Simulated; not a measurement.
# Y3Si2F: a trial structure relaxed

Aim: relax a trial structure of Y3Si2F and see where it ends.

Program: an electronic-structure code. Level of theory: DFT PBE, scalar-relativistic, plane waves, PAW. These are calculated values, not measurements.

2 further runs of the same task are left out: 1 that didn't finish, 1 set aside as unsound or not needed.

**1. The structure to begin with**

The structure is hexagonal, space group P6/mmm (No. 191). The conventional cell has a = 5.843 Å, b = 5.843 Å, c = 3.540 Å, α = 90.00°, β = 90.00°, γ = 120.00°. Around Y (site symmetry mmm) lie 4 Si at 2.45 Å and 4 Y at 2.92 Å and 4 F at 3.42 Å. Si (site symmetry -6m2) has 6 Y at 2.45 Å as nearest neighbours. F (site symmetry 6/mmm) has 6 Si at 3.37 Å and 12 Y at 3.42 Å and 2 F at 3.54 Å as nearest neighbours.

Structure file:

```
CELL_PARAMETERS angstrom
5.84333 0.00000 0.00000
-2.92167 5.06047 0.00000
0.00000 0.00000 3.53999
ATOMIC_POSITIONS crystal
Y 0.50000 0.00000 0.50000
Y 0.50000 0.50000 0.50000
Y 0.00000 0.50000 0.50000
Si 0.33333 0.66667 0.00000
Si 0.66667 0.33333 0.00000
F 0.00000 0.00000 0.00000
```

The cell is invented: species swapped into a database cell of YbCo3B2 (P6/mmm, No. 191), with F on the Yb sites, Y on the Co sites and Si on the B sites. Its size is a rough estimate.

**2. Probe: one point on a coarse mesh**

Input file input.yaml:

```yaml
crystal:
  lattice:
    - [5.84333304, 0.0, 0.0]
    - [-2.92166652, 5.06047486, 0.0]
    - [0.0, 0.0, 3.53999302]
  atoms:
    - { symbol: "Y", position: [0.5, 0.0, 0.5] }
    - { symbol: "Y", position: [0.5, 0.5, 0.5] }
    - { symbol: "Y", position: [0.0, 0.5, 0.5] }
    - { symbol: Si, position: [0.33333333, 0.66666667, 0.0] }
    - { symbol: Si, position: [0.66666667, 0.33333333, 0.0] }
    - { symbol: F, position: [0.0, 0.0, 0.0] }
basis:
  ecutwfc: 420
kpoints:
  mp_grid: { grid: [3, 3, 6] }
hamiltonian:
  xc: pbe
scf:
  occupations: { method: gaussian, width: 0.1 }
  lower_state_search: "off"
output:
  forces: true
  stress: true
  eigenvalues: true
```

On the command line:

```console
$ dft run input.yaml --threads 1 --pin off --max-ram 2048MiB --backend cpu --events-out ev --progress --plain --runs-dir out
```

What it wrote, cut to the lines that bear on the results:

```text
Warning: RAYON_NUM_THREADS=1 ignored (pool sized by the plan → 1); use --threads N
[...]
Pseudopotentials: kind: paw
Pseudopotential: Y, paw, valence charge 11, recommended cutoff 420 eV (normal), Y.paw
Pseudopotential: Si, paw, valence charge 4, recommended cutoff 420 eV (normal), Si.paw
Pseudopotential: F, paw, valence charge 7, recommended cutoff 420 eV (normal), F.paw
Functional definition: PBE
[...]
Crystal: 6 atoms, lattice volume = 104.678 Å³
Basis set: ecut = 420 eV, 2051 PW (Γ), exchange–correlation on 80×80×48 points (8 copies of the dense FFT grid, shifted against one another)
Bands: 30, of which v1, the nominal top of the filled ones, is band 24 counted from 1 (23 counted from 0)
Symmetry: 24 space group operations
[...]
SCF converged after 7 iterations
Free energy (F): -13617.074437 eV
[...]
E sigma→0 (E₀):  -13617.063409 eV
Entropy (-TS):   -0.022055 eV (-3.676 meV/atom)
Fermi energy:    11.838850 eV
[...]
--- Forces (eV/Å), atoms counted from 1 ---
  atom   1  Y      0.00000000     0.00000000     0.00000000
  atom   2  Y      0.00000000     0.00000000     0.00000000
  atom   3  Y      0.00000000    -0.00000000     0.00000000
  atom   4  Si    -0.00000000     0.00000000     0.00000000
  atom   5  Si     0.00000000    -0.00000000     0.00000000
  atom   6  F      0.00000000    -0.00000000     0.00000000
[...]
--- Stress (GPa, compression-positive) ---
       52.669166       0.000000       0.000000
        0.000000      52.669166       0.000000
        0.000000       0.000000      61.850111
  P = ⅓ Tr σ = 55.7295 GPa (557.295 kbar)
--- Band table (eV; the first three rows and the last of 12) ---
[...]
```

Wall time 3.4 s (1 thread of Arm Neoverse V1, shared host); peak memory 0.35 GiB.

Read-out: pressure 55.7 GPa, largest force 0.00 eV/Å, gap on this mesh none (metal). A guess like this is first relaxed loosely on the coarse mesh.

**3. Spin check on a coarse mesh**

input.yaml, as its differences from that of step 2:

```diff
@@ -11,3 +11,3 @@
     - { symbol: Si, position: [0.66666667, 0.33333333, 0.0] }
-    - { symbol: F, position: [0.0, 0.0, 0.0] }
+    - { symbol: F, position: [0.0, 0.0, 0.0], spin: 1.0 }
 basis:
@@ -25 +25,4 @@
   eigenvalues: true
+  populations: true
+magnetization:
+  spin_polarized: true
```

On the command line:

```console
$ dft run input.yaml --threads 1 --pin off --max-ram 2048MiB --backend cpu --events-out ev --progress --plain --runs-dir out
```

What it wrote, cut to the lines that bear on the results:

```text
[...]
SCF converged after 19 iterations
Magnetization: -0.0001 μB (23.9999 up, 24.0001 down)
Absolute magnetization: 0.0001 μB (∫|ρ↑−ρ↓|, with the PAW one-centre terms)
Spin contamination: 0.0000 ħ² per cell (⟨S²⟩ above its minimum at these occupations)
[...]
        0.000000       0.000000      61.850600
  P = ⅓ Tr σ = 55.7293 GPa (557.293 kbar)
--- Band table (eV; the first three rows and the last of 24) ---
[...]
--- Löwdin populations: 6 sites ---
  site symbol       q [e]    m [muB]
     0      Y     10.8666    -0.0000
     1      Y     10.8666    -0.0000
     2      Y     10.8666    -0.0000
     3     Si      3.8205    -0.0000
     4     Si      3.8205    -0.0000
     5      F      7.5703     0.0000
  spilling = 0.003937 (of n_electrons = 48.000000)
```

Run time: 15 s. Hardware: 1 thread of Arm Neoverse V1, shared host; peak memory 0.38 GiB.

Per atom:

```csv
atom,Löwdin electrons
Y1,10.87
Y2,10.87
Y3,10.87
Si4,3.82
Si5,3.82
F6,7.57
```

The Löwdin counts miss 0.19 of the 48 electrons, which the atomic orbitals do not span, so they are no charges.

The same cell is solved with trial moments on F. The largest site moment that stays is 0.00 μB and the cell's total 0.00 μB. The workflow keeps spin only above 0.25 μB on a site, so the next run goes without spin.

(Continued in part 2 of 3.)
